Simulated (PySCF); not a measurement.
**One shape, several levels: C2H4BClO2 (SMILES CC(=O)OBCl)**

Wanted: a comparison of 5 runs (HF/6-311+G**, B3LYP/6-31G*, PBE0/def2-SVP, PBE0/def2-TZVP) of C2H4BClO2. 

Program for the calculation: PySCF 2.14.0.

## Step 1: The structure to begin with

C2H4BClO2 has 10 atoms, charge 0, and is taken as a singlet. SMILES: `CC(=O)OBCl`. The shape is that of a PBE0-D4/def2-TZVP optimisation. This is one conformer, not always the lowest.

Bond lengths: C1–C2 1.491 Å, C2–O3 1.190 Å, C2–O4 1.380 Å, O4–B5 1.361 Å, B5–Cl6 1.745 Å, C1–H7 1.092 Å, C1–H8 1.092 Å, C1–H9 1.087 Å, B5–H10 1.186 Å. Some angles: C1–C2–O3 126.8°, C1–C2–O4 110.6°, O3–C2–O4 122.6°, C2–O4–B5 122.1°, O4–B5–Cl6 116.7°, C2–C1–H7 109.7°, C2–C1–H8 109.3°, C2–C1–H9 109.9°, O4–B5–H10 123.0°, Cl6–B5–H10 120.2°.

## Step 2: Energy and gradient at HF/6-311+G(d,p) (run 1)

File input.py:

```python
from pyscf import gto, scf

molecule = gto.M(
    atom=[
    ('C', (0.215000, -1.656600, -0.156000)),
    ('C', (0.585700, -0.230900, 0.073500)),
    ('O', (1.685000, 0.223600, 0.105500)),
    ('O', (-0.541700, 0.534200, 0.292100)),
    ('B', (-0.547800, 1.882400, 0.106700)),
    ('Cl', (-1.982000, 2.737700, 0.612600)),
    ('H', (-0.447900, -1.730400, -1.020500)),
    ('H', (-0.341700, -2.029000, 0.706400)),
    ('H', (1.111000, -2.251200, -0.312900)),
    ('H', (0.347500, 2.469100, -0.404400)),
],
    basis='6-311+g**',
    verbose=4,
    max_memory=1860,
)

mf = scf.RHF(molecule)
mf.conv_tol = 1e-10
mf.kernel()
if not mf.converged:
    mf = mf.newton().run(mf.mo_coeff, mf.mo_occ)

e_final = mf.e_tot
print('E(%s) = %.9f' % ('HF', e_final))
grad = mf.nuc_grad_method().kernel()
mf.analyze()
```

Launch:

```bash
$ OMP_NUM_THREADS=1 python input.py
```

Standard output:

```text
PySCF version 2.14.0

[... 86 lines left out ...]
Two-electron Coulomb Energy =          582.129996033029670
[... 16 lines left out ...]
MO #14  energy= -1.04619242149099  occ= 2
[... 14 lines left out ...]
MO #29  energy= 0.0642193367551764 occ= 0
[... 14 lines left out ...]
MO #44  energy= 0.21685732023706   occ= 0
[... 14 lines left out ...]
MO #59  energy= 0.45820655026446   occ= 0
[... 14 lines left out ...]
MO #74  energy= 0.788957870288859  occ= 0
[... 14 lines left out ...]
MO #89  energy= 1.2597162634959    occ= 0
[... 14 lines left out ...]
MO #104 energy= 1.77887306698728   occ= 0
[... 14 lines left out ...]
MO #119 energy= 2.51683461474288   occ= 0
[... 14 lines left out ...]
MO #134 energy= 3.23402178591308   occ= 0
[... 14 lines left out ...]
MO #149 energy= 5.5073115891221    occ= 0
[... 14 lines left out ...]
MO #164 energy= 219.372153403558   occ= 0
[... 138 lines left out ...]
pop of  5 Cl 3dyz         0.00112
pop of  5 Cl 3dz^2        0.00157
pop of  5 Cl 3dxz         0.00221
pop of  5 Cl 3dx2-y2      0.00207
pop of  6 H 1s            0.86258
pop of  6 H 2s            0.00626
pop of  6 H 3s            0.00209
pop of  6 H 2px           0.00050
pop of  6 H 2py           0.00010
pop of  6 H 2pz           0.00075
pop of  7 H 1s            0.85811
pop of  7 H 2s            0.00637
pop of  7 H 3s            0.00214
pop of  7 H 2px           0.00037
pop of  7 H 2py           0.00030
pop of  7 H 2pz           0.00069
pop of  8 H 1s            0.86281
pop of  8 H 2s            0.00705
pop of  8 H 3s            0.00224
pop of  8 H 2px           0.00087
pop of  8 H 2py           0.00049
pop of  8 H 2pz           0.00003
pop of  9 H 1s            0.98461
pop of  9 H 2s            0.00743
pop of  9 H 3s            0.00104
pop of  9 H 2px           0.00157
pop of  9 H 2py           0.00091
pop of  9 H 2pz           0.00045
 ** Mulliken atomic charges  **
charge of    0C =     -0.31931
charge of    1C =      0.63800
charge of    2O =     -0.47939
charge of    3O =     -0.45492
charge of    4B =      0.33823
charge of    5Cl =     -0.11288
charge of    6H =      0.12772
charge of    7H =      0.13203
charge of    8H =      0.12651
charge of    9H =      0.00400
Dipole moment(X, Y, Z, Debye): -0.74125, -2.36260, -0.81038
```

It took 72 s on 1 thread of Intel Xeon at 2.70GHz, shared host; peak memory 0.8 GiB.

## Step 3: Energy and gradient at B3LYP/6-31G(d) (spherical functions) (run 2)

File calc.py:

```python
import pyscf.grad
from pyscf import gto, dft

mol = gto.M(
    atom='''
C      0.406291    -3.130520    -0.294797
C      1.106813    -0.436338     0.138895
O      3.184189     0.422543     0.199366
O     -1.023665     1.009492     0.551989
B     -1.035192     3.557220     0.201634
Cl    -3.745437     5.173503     1.157646
H     -0.846408    -3.269982    -1.928466
H     -0.645719    -3.834254     1.334903
H      2.099486    -4.254151    -0.591295
H      0.656680     4.665923    -0.764205
''',
    max_memory=1860,
    unit='bohr',
    verbose=4,
    spin=0,
    charge=0,
    basis='6-31g*',
)

myscf = dft.RKS(mol, xc='b3lyp')
myscf.grids.level = 5
myscf.conv_tol = 1e-10
myscf.kernel()
if not myscf.converged:
    myscf = myscf.newton().run(myscf.mo_coeff, myscf.mo_occ)

e_final = myscf.e_tot
print('Final energy', e_final)
grad = myscf.Gradients().kernel()
dip = myscf.dip_moment()
pop, q = myscf.mulliken_pop()
```

Launch:

```bash
$ OMP_NUM_THREADS=1 python calc.py
```

Standard output:

```text
PySCF version 2.14.0

[... 80 lines left out ...]
converged SCF energy = -714.204948102576
Final energy -714.204948102576
[... 12 lines left out ...]
Dipole moment(X, Y, Z, Debye): -0.58368, -2.24868, -0.63699
[... 68 lines left out ...]
pop of  4 B 3dz^2         0.00952
pop of  4 B 3dxz          0.00995
pop of  4 B 3dx2-y2       0.03482
pop of  5 Cl 1s           1.99967
pop of  5 Cl 2s           1.99675
pop of  5 Cl 3s           1.40447
pop of  5 Cl 4s           0.53470
pop of  5 Cl 2px          1.99029
pop of  5 Cl 2py          1.99159
pop of  5 Cl 2pz          1.99144
pop of  5 Cl 3px          1.15339
pop of  5 Cl 3py          1.26419
pop of  5 Cl 3pz          1.23295
pop of  5 Cl 4px          0.41474
pop of  5 Cl 4py          0.55530
pop of  5 Cl 4pz          0.58840
pop of  5 Cl 3dxy         0.00738
pop of  5 Cl 3dyz         0.00175
pop of  5 Cl 3dz^2        0.00251
pop of  5 Cl 3dxz         0.00394
pop of  5 Cl 3dx2-y2      0.00433
pop of  6 H 1s            0.51947
pop of  6 H 2s            0.29044
pop of  7 H 1s            0.51880
pop of  7 H 2s            0.28598
pop of  8 H 1s            0.52342
pop of  8 H 2s            0.28607
pop of  9 H 1s            0.52203
pop of  9 H 2s            0.45784
 ** Mulliken atomic charges  **
charge of    0C =     -0.52842
charge of    1C =      0.56224
charge of    2O =     -0.37140
charge of    3O =     -0.36935
charge of    4B =      0.24875
charge of    5Cl =     -0.13778
charge of    6H =      0.19010
charge of    7H =      0.19521
charge of    8H =      0.19051
charge of    9H =      0.02013
```

Wall time 60 s (1 thread of Intel Xeon at 2.70GHz, shared host); peak memory 0.95 GiB.

Runs 3 to 4 aren't shown in full; the table further down has their settings and results.

## Step 4: Energy and gradient at PBE0/def2-TZVP (run 5)

File run.py:

```python
import pyscf.grad
from pyscf import gto, dft

molecule = gto.M(
    atom='''
C      0.215000    -1.656600    -0.156000
C      0.585700    -0.230900     0.073500
O      1.685000     0.223600     0.105500
O     -0.541700     0.534200     0.292100
B     -0.547800     1.882400     0.106700
Cl    -1.982000     2.737700     0.612600
H     -0.447900    -1.730400    -1.020500
H     -0.341700    -2.029000     0.706400
H      1.111000    -2.251200    -0.312900
H      0.347500     2.469100    -0.404400
''',
    verbose=4,
    basis='def2-tzvp',
    max_memory=1860,
    spin=0,
)

ks = dft.RKS(molecule, xc='pbe0')
ks.conv_tol = 1e-10
ks.grids.level = 5
ks.kernel()
if not ks.converged:
    ks = ks.newton().run(ks.mo_coeff, ks.mo_occ)

energy = ks.e_tot
print('E(%s) = %.9f' % ('PBE0', energy))
grad = ks.Gradients().kernel()
ks.analyze()
```

Launch:

```bash
$ OMP_NUM_THREADS=1 python run.py
```

Standard output:

```text
PySCF version 2.14.0

[... 108 lines left out ...]
MO #7   energy= -7.26729578842857  occ= 2
[... 18 lines left out ...]
MO #26  energy= -0.337708787165827 occ= 2
[... 18 lines left out ...]
MO #45  energy= 0.283670785790116  occ= 0
[... 18 lines left out ...]
MO #64  energy= 0.593879680169749  occ= 0
[... 18 lines left out ...]
MO #83  energy= 1.02753848727432   occ= 0
[... 18 lines left out ...]
MO #102 energy= 1.66636111506298   occ= 0
[... 18 lines left out ...]
MO #121 energy= 2.08118010791438   occ= 0
[... 18 lines left out ...]
MO #140 energy= 2.55904088598598   occ= 0
[... 18 lines left out ...]
MO #159 energy= 3.18814091554277   occ= 0
[... 18 lines left out ...]
MO #178 energy= 4.3612303264084    occ= 0
[... 18 lines left out ...]
MO #197 energy= 6.42497968470889   occ= 0
[... 18 lines left out ...]
MO #216 energy= 43.9503739857271   occ= 0
[... 190 lines left out ...]
pop of  5 Cl 4f+0         0.00012
pop of  5 Cl 4f+1         0.00015
pop of  5 Cl 4f+2         0.00009
pop of  5 Cl 4f+3         0.00018
pop of  6 H 1s            0.84164
pop of  6 H 2s            0.00488
pop of  6 H 3s            0.00256
pop of  6 H 2px           0.00030
pop of  6 H 2py           0.00008
pop of  6 H 2pz           0.00047
pop of  7 H 1s            0.83773
pop of  7 H 2s            0.00501
pop of  7 H 3s            0.00260
pop of  7 H 2px           0.00023
pop of  7 H 2py           0.00019
pop of  7 H 2pz           0.00044
pop of  8 H 1s            0.84446
pop of  8 H 2s            0.00551
pop of  8 H 3s            0.00271
pop of  8 H 2px           0.00054
pop of  8 H 2py           0.00028
pop of  8 H 2pz           0.00003
pop of  9 H 1s            0.96592
pop of  9 H 2s            0.00620
pop of  9 H 3s            0.00171
pop of  9 H 2px           0.00098
pop of  9 H 2py           0.00056
pop of  9 H 2pz           0.00027
 ** Mulliken atomic charges  **
charge of    0C =     -0.39607
charge of    1C =      0.54806
charge of    2O =     -0.40489
charge of    3O =     -0.36511
charge of    4B =      0.21023
charge of    5Cl =     -0.06692
charge of    6H =      0.15005
charge of    7H =      0.15381
charge of    8H =      0.14647
charge of    9H =      0.02437
Dipole moment(X, Y, Z, Debye): -0.84566, -2.15212, -0.60766
```

Wall time 7.9 min (1 thread of Intel Xeon at 2.70GHz, shared host); peak memory 1.8 GiB.

## Step 5: The series

| run | level | integration grid | Cartesian functions | energy (Eh) | dipole moment (D) | HOMO energy (eV) | LUMO energy (eV) | wall time |
| --- | --- | --- | --- | --- | --- | --- | --- | --- |
| 1 | HF/6-311+G** | – | no | -712.158579 | 2.61 | -12.40 | 1.37 | 72 s |
| 2 | B3LYP/6-31G* (spherical functions) | 5 | no | -714.204948 | 2.41 | -8.01 | -1.19 | 60 s |
| 3 | B3LYP/6-31G* (Cartesian functions) | 5 | yes | -714.212650 | 2.41 | -8.02 | -1.19 | 66 s |
| 4 | PBE0/def2-SVP | 5 | no | -713.444165 | 2.32 | -8.43 | -1.08 | 75 s |
| 5 | PBE0/def2-TZVP | 5 | no | -713.888619 | 2.39 | -8.54 | -1.25 | 7.9 min |

## Step 6: What came out

| quantity | value |
| --- | --- |
| run 5: total energy | -713.88862 Eh |
| run 5: dipole moment | 2.39 D |
| run 5: HOMO energy | -8.54 eV |
| run 5: LUMO energy | -1.25 eV |
| run 5: HOMO–LUMO gap | 7.29 eV |
| run 5: largest force on an atom | 0.019 eV/Å |

**Reading.** The dipole moment (its size) runs from 2.32 D (PBE0/def2-SVP) to 2.61 D (HF/6-311+G**). The two ends differ in method and basis. The HOMO–LUMO gap runs from 6.82 eV (B3LYP/6-31G*) to 13.77 eV (HF/6-311+G**). Totals of different functionals can't be ranked against each other. All runs together took 12 min, the longest 7.9 min.
